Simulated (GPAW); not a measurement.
WS:

```
CELL_PARAMETERS angstrom
3.00789 0.00000 0.00000
0.00000 3.00789 0.00000
0.00000 0.00000 3.00789
ATOMIC_POSITIONS crystal
W 0.50000 0.50000 0.50000
S 0.00000 0.00000 0.00000
```

The cell was built by a generator and needn't be a form met in nature.

* Program: GPAW 26.7.0
* Task: relaxation of cell and atoms
* Functional: PBEsol
* Dispersion: D3
* Potentials or basis: PAW data sets generated in the run's folder for this functional
* Cutoff: 600 eV
* Basis: pw
* k mesh: 9 × 9 × 9
* Occupations: fermi-dirac, width 0.05 eV
* Spin: no spin polarisation

At the start: pressure -12.3 GPa; volume 13.61 Å³/atom.

Task: Where does the relaxation end?

Result: Over 4 steps the energy falls by 25.8 meV/atom and the volume is 12.95 Å³/atom (-4.8 %); space group Pm-3m (No. 221, to 0.05 Å).

Step by step:
```
step  energy change (eV)  largest force (eV/Å)  pressure (GPa)  volume (Å³)
   1              0.0000                0.0000          -12.30        27.21
   2             -0.0361                0.0000           -7.08        26.61
   3             -0.0515                0.0000            0.52        25.85
   4             -0.0516                0.0000           -0.02        25.90
```

Final structure:
```
CELL_PARAMETERS angstrom
2.95882 0.00000 0.00000
0.00000 2.95882 0.00000
0.00000 0.00000 2.95882
ATOMIC_POSITIONS crystal
W 0.50000 0.50000 0.50000
S 0.00000 0.00000 0.00000
```

Caveat: the real-space grid changes only in steps as the cell moves; pairwise dispersion overbinds metals, which lowers pressure and volume.

Time and hardware: the PBEsol+D3 cell relaxation behind this (2 atoms in its input) needed 57 s on one thread of Arm Neoverse V1. The host was shared, so the time is rough.
